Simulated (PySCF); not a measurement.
**One shape, several levels: RbLi (SMILES [Li][Rb])**

We compute a comparison of 6 runs (MP2/STO-3G, BCCD(T)/STO-3G, CCSDT(Q)/STO-3G, QCISD(T)/STO-3G, CISD/STO-3G, FCI/STO-3G) of RbLi. The job is set up through a Python script.

The calculation is run with PySCF 2.14.0.

4 further runs of the same task are left out: 4 set aside as unsound or not needed.

**1. The structure to begin with**

RbLi has 2 atoms, charge 0, and is taken as a singlet. As SMILES, `[Li][Rb]`. The shape comes from GFN2-xTB, which is rough for such elements, and wasn't checked as a minimum.

Bond lengths: Li1–Rb2 3.150 Å.

**2. A single-point energy at MP2/STO-3G (run 1)**

run.py reads:

```python
from pyscf import gto, mp

molecule = gto.Mole()
molecule.atom = [
    ('Li', (0.000000, 0.000000, 0.000000)),
    ('Rb', (0.000000, 0.000000, 3.150370)),
]
molecule.max_memory = 1860
molecule.basis = 'sto-3g'
molecule.verbose = 3
molecule.build()

calc0 = molecule.RHF()
calc0.conv_tol = 1e-10
calc0.kernel()
if not calc0.converged:
    calc0 = calc0.newton().run(calc0.mo_coeff, calc0.mo_occ)

pt = mp.MP2(calc0, frozen=14).run()
e_final = pt.e_tot
print(f'total energy: {e_final:.8f} hartree')
```

Run with:

```sh
$ OMP_NUM_THREADS=1 python run.py
```

The log of the run:

```text
converged SCF energy = -2915.02835601592
E(RMP2) = -2915.06199830725  E_corr = -0.0336422913247604
E(SCS-RMP2) = -2915.06480269461  E_corr = -0.0364466786914918
total energy: -2915.06199831 hartree
```

Wall time 0.74 s (1 thread of Arm Neoverse V1, shared host); peak memory 0.12 GiB.

**3. A single-point energy at BCCD(T)/STO-3G (run 2)**

run.py reads:

```python
from pyscf import gto, scf, cc
from pyscf.cc.bccd import bccd_kernel_

mol = gto.Mole()
mol.atom = '''
Li     0.000000     0.000000     0.000000
Rb     0.000000     0.000000     5.953336
'''
mol.unit = 'bohr'
mol.verbose = 3
mol.max_memory = 1860
mol.basis = 'sto-3g'
mol.build()

myscf = scf.RHF(mol)
myscf.conv_tol = 1e-10
myscf.kernel()
if not myscf.converged:
    myscf = myscf.newton().run(myscf.mo_coeff, myscf.mo_occ)

mycc = cc.CCSD(myscf, frozen=14).run()
mycc = bccd_kernel_(mycc, diis=True)
e_t = mycc.ccsd_t()
energy = mycc.e_tot + e_t
print('E = %.10f Eh' % energy)
```

Run with:

```sh
$ OMP_NUM_THREADS=1 python run.py
```

The log of the run:

```text
converged SCF energy = -2915.028356014
E(CCSD) = -2915.081553669354  E_corr = -0.05319765535501926
BCCD loop starts.

[... 22 lines left out ...]
CCSD converged
[... 23 lines left out ...]
CCSD converged
[... 21 lines left out ...]
CCSD converged
[... 19 lines left out ...]
CCSD converged
[... 18 lines left out ...]
CCSD converged
[... 3 lines left out ...]
E = -2915.0819857678 Eh
```

Run time: 0.99 s. Hardware: 1 thread of Arm Neoverse V1, shared host; peak memory 0.1 GiB.

Runs 3 to 5 aren't shown in full; the table further down has their settings and results.

**4. A single-point energy at FCI/STO-3G (run 6)**

input.xyz reads:

```xyz
2
LiRb
Li     0.000000     0.000000     0.000000
Rb     0.000000     0.000000     3.150370
```

calc.py reads:

```python
from pyscf import gto, mcscf
from pyscf import fci

mol = gto.M(
    atom='input.xyz',
    max_memory=1860,
    basis='sto-3g',
    verbose=3,
)

calc0 = mol.RHF()
calc0.conv_tol = 1e-10
calc0.kernel()
if not calc0.converged:
    calc0 = calc0.newton().run(calc0.mo_coeff, calc0.mo_occ)

cas = mcscf.CASCI(calc0, calc0.mo_coeff.shape[-1] - 14, (mol.nelec[0] - 14, mol.nelec[1] - 14))  # full CI above the frozen core
cas.fcisolver = fci.direct_spin0.FCI(mol)  # even spin states alone
cas.kernel()
print('<S^2> = %.4f' % cas.fcisolver.spin_square(cas.ci, cas.ncas, cas.nelecas)[0])
energy = cas.e_tot
print(f'total energy: {energy:.8f} hartree')
```

Run with:

```sh
$ OMP_NUM_THREADS=1 python calc.py
```

The log of the run:

```text
converged SCF energy = -2915.02835601592
CASCI E = -2915.08201603903  E(CI) = -34.9901157680988  S^2 = 0.0000000
<S^2> = 0.0000
total energy: -2915.08201604 hartree
```

It took 35 s on 1 thread of Arm Neoverse V1, shared host; peak memory 0.71 GiB.

**5. All runs side by side**

| run | level | energy (Eh) | dipole moment (D) of the reference | HOMO energy (eV) | LUMO energy (eV) | wall time |
| --- | --- | --- | --- | --- | --- | --- |
| 1 | MP2/STO-3G | -2915.061998 | 9.92 | -1.92 | 5.52 | 0.74 s |
| 2 | BCCD(T)/STO-3G | -2915.081986 | – | – | – | 0.99 s |
| 3 | CCSDT(Q)/STO-3G | -2915.082018 | 9.92 | -1.92 | 5.52 | 1.4 s |
| 4 | QCISD(T)/STO-3G | -2915.082026 | 9.92 | -1.92 | 5.52 | 0.8 s |
| 5 | CISD/STO-3G | -2915.079356 | 9.92 | -1.92 | 5.52 | 0.76 s |
| 6 | FCI/STO-3G | -2915.082016 | 9.92 | -1.92 | 5.52 | 35 s |

**6. Results**

| quantity | value |
| --- | --- |
| run 6: total energy | -2915.08202 Eh |
| run 6: dipole moment (Hartree–Fock density) | 9.92 D |
| run 6: HOMO energy (Hartree–Fock orbitals) | -1.92 eV |
| run 6: LUMO energy (Hartree–Fock orbitals) | 5.52 eV |
| run 6: HOMO–LUMO gap (Hartree–Fock orbitals) | 7.44 eV |
| run 6: correlation energy (14 core orbitals frozen) | -53.7 mEh |

What this shows: Against full CI in this basis: MP2 +20.0 mEh; BCCD(T) +0.0 mEh; CCSDT(Q) -0.0 mEh; QCISD(T) -0.0 mEh; CISD +2.7 mEh. In runs 1, 2, 3, 4, 5, 6 the basis is minimal, so the values are rough. In runs 1, 2, 3, 4, 5, 6 relativity is left out where basis or elements ask for it. All runs together took 40 s, the longest 35 s.
